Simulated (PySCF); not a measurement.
# MP2/3-21G run of GaNH4SO (SMILES [NH2][Ga]([OH])[SH])

What is the vertical ionisation energy of GaNH4SO at MP2/3-21G? The job is set up through a Python script.

The calculation is run with PySCF 2.14.0.

## Step 1: The system as given

GaNH4SO has 8 atoms, charge 0, and is taken as a singlet. SMILES: `[NH2][Ga]([OH])[SH]`. Geometry: a GFN2-xTB relaxation, a rough one for these elements and not checked as a minimum. This is one conformer, not always the lowest.

Bond lengths: N1–Ga2 1.846 Å, Ga2–O3 1.746 Å, Ga2–S4 2.208 Å, N1–H5 1.014 Å, N1–H6 1.013 Å, O3–H7 0.954 Å, S4–H8 1.328 Å. Angles: N1–Ga2–O3 121.0°, N1–Ga2–S4 127.2°, O3–Ga2–S4 111.5°, Ga2–N1–H5 119.2°, Ga2–N1–H6 118.2°, Ga2–O3–H7 128.5°, Ga2–S4–H8 88.9°, H5–N1–H6 108.7°.

## Step 2: The energy at MP2/3-21G

File job.py:

```python
# [NH2][Ga]([OH])[SH]
from pyscf import gto, mp

mol = gto.M(
    atom='''
N      1.594220     0.114850     0.530180
Ga    -0.177570     0.124760     0.012410
O     -0.790140    -1.054370    -1.120300
S     -1.708970     1.631610     0.520490
H      2.084160    -0.770140     0.601990
H      1.869490     0.701930     1.308170
H     -0.319460    -1.761780    -1.553990
H     -2.551730     1.013130    -0.298940
''',
    verbose=3,
    basis='3-21g',
    max_memory=1860,
)

mf = mol.RHF()
mf.conv_tol = 1e-10
mf.kernel()
if not mf.converged:
    mf = mf.newton().run(mf.mo_coeff, mf.mo_occ)

pt = mp.MP2(mf, frozen=16).run()
e_final = pt.e_tot
print('E = %.10f Eh' % e_final)
```

Started as:

```sh
OMP_NUM_THREADS=1 python job.py
```

What it wrote:

```text
converged SCF energy = -2440.43469480429
E(RMP2) = -2440.75215662733  E_corr = -0.317461823036217
E(SCS-RMP2) = -2440.75121012573  E_corr = -0.316515321434368
E = -2440.7521566273 Eh
```

Run time: 1.2 s. Hardware: 1 thread of Arm Neoverse V1, shared host; peak memory 0.14 GiB.

## Step 3: The doublet cation at the same level

File start.xyz:

```xyz
8
GaH4NOS
N      1.594220     0.114850     0.530180
Ga    -0.177570     0.124760     0.012410
O     -0.790140    -1.054370    -1.120300
S     -1.708970     1.631610     0.520490
H      2.084160    -0.770140     0.601990
H      1.869490     0.701930     1.308170
H     -0.319460    -1.761780    -1.553990
H     -2.551730     1.013130    -0.298940
```

File input.py:

```python
from pyscf import gto, scf, mp

mol = gto.M(
    atom='start.xyz',
    charge=1,
    max_memory=1860,
    verbose=4,
    spin=1,
    basis='3-21g',
)

myscf = scf.UHF(mol)
myscf.conv_tol = 1e-10
myscf.kernel()
if not myscf.converged:
    myscf = myscf.newton().run(myscf.mo_coeff, myscf.mo_occ)

pt = mp.MP2(myscf, frozen=16).run()
energy = pt.e_tot
print('E(%s) = %.9f' % ('MP2', energy))
```

Started as:

```sh
OMP_NUM_THREADS=1 python input.py
```

What it wrote:

```text
PySCF version 2.14.0

[... 108 lines left out ...]
converged SCF energy = -2440.12663803958  <S^2> = 0.75839347  2S+1 = 2.0083759
[... 1 line left out ...]
******** <class 'pyscf.mp.ump2.UMP2'> ********
nocc = (np.int64(17), np.int64(16)), nmo = (45, 45)
frozen orbitals 16
E(UMP2) = -2440.42218283268  E_corr = -0.295544793096178
E(SCS-UMP2) = -2440.4218376568  E_corr = -0.295199617217123
E_corr(same-spin) = -0.0686009244211037
E_corr(oppo-spin) = -0.226943868675074
E(MP2) = -2440.422182833
```

It took 1.6 s on 1 thread of Arm Neoverse V1, shared host; peak memory 0.14 GiB.

## Step 4: Outcome

At MP2/3-21G, 16 core orbitals frozen:

| quantity | value |
| --- | --- |
| singlet GaNH4SO: total energy | -2440.75216 Eh |
| singlet GaNH4SO: dipole moment (Hartree–Fock density) | 3.92 D |
| singlet GaNH4SO: HOMO energy (Hartree–Fock orbitals) | -10.25 eV |
| singlet GaNH4SO: LUMO energy (Hartree–Fock orbitals) | 2.67 eV |
| singlet GaNH4SO: HOMO–LUMO gap (Hartree–Fock orbitals) | 12.92 eV |
| singlet GaNH4SO: correlation energy (16 core orbitals frozen) | -317.5 mEh |
| doublet cation: total energy | -2440.42218 Eh |
| doublet cation: HOMO energy (Hartree–Fock orbitals) (highest over α and β) | -14.77 eV |
| doublet cation: LUMO energy (Hartree–Fock orbitals) (lowest over α and β) | -6.57 eV |
| doublet cation: correlation energy (16 core orbitals frozen) | -295.5 mEh |
| doublet cation: ⟨S²⟩ of the reference determinant | 0.758 |
| vertical ionisation energy (to the doublet cation) | 8.979 eV |

In words: Removing an electron at fixed nuclei costs 8.98 eV (866 kJ/mol). Mulliken charges (singlet GaNH4SO) of the mean-field density run from -1.03 on N1 to +1.27 on Ga2; they depend strongly on the basis.
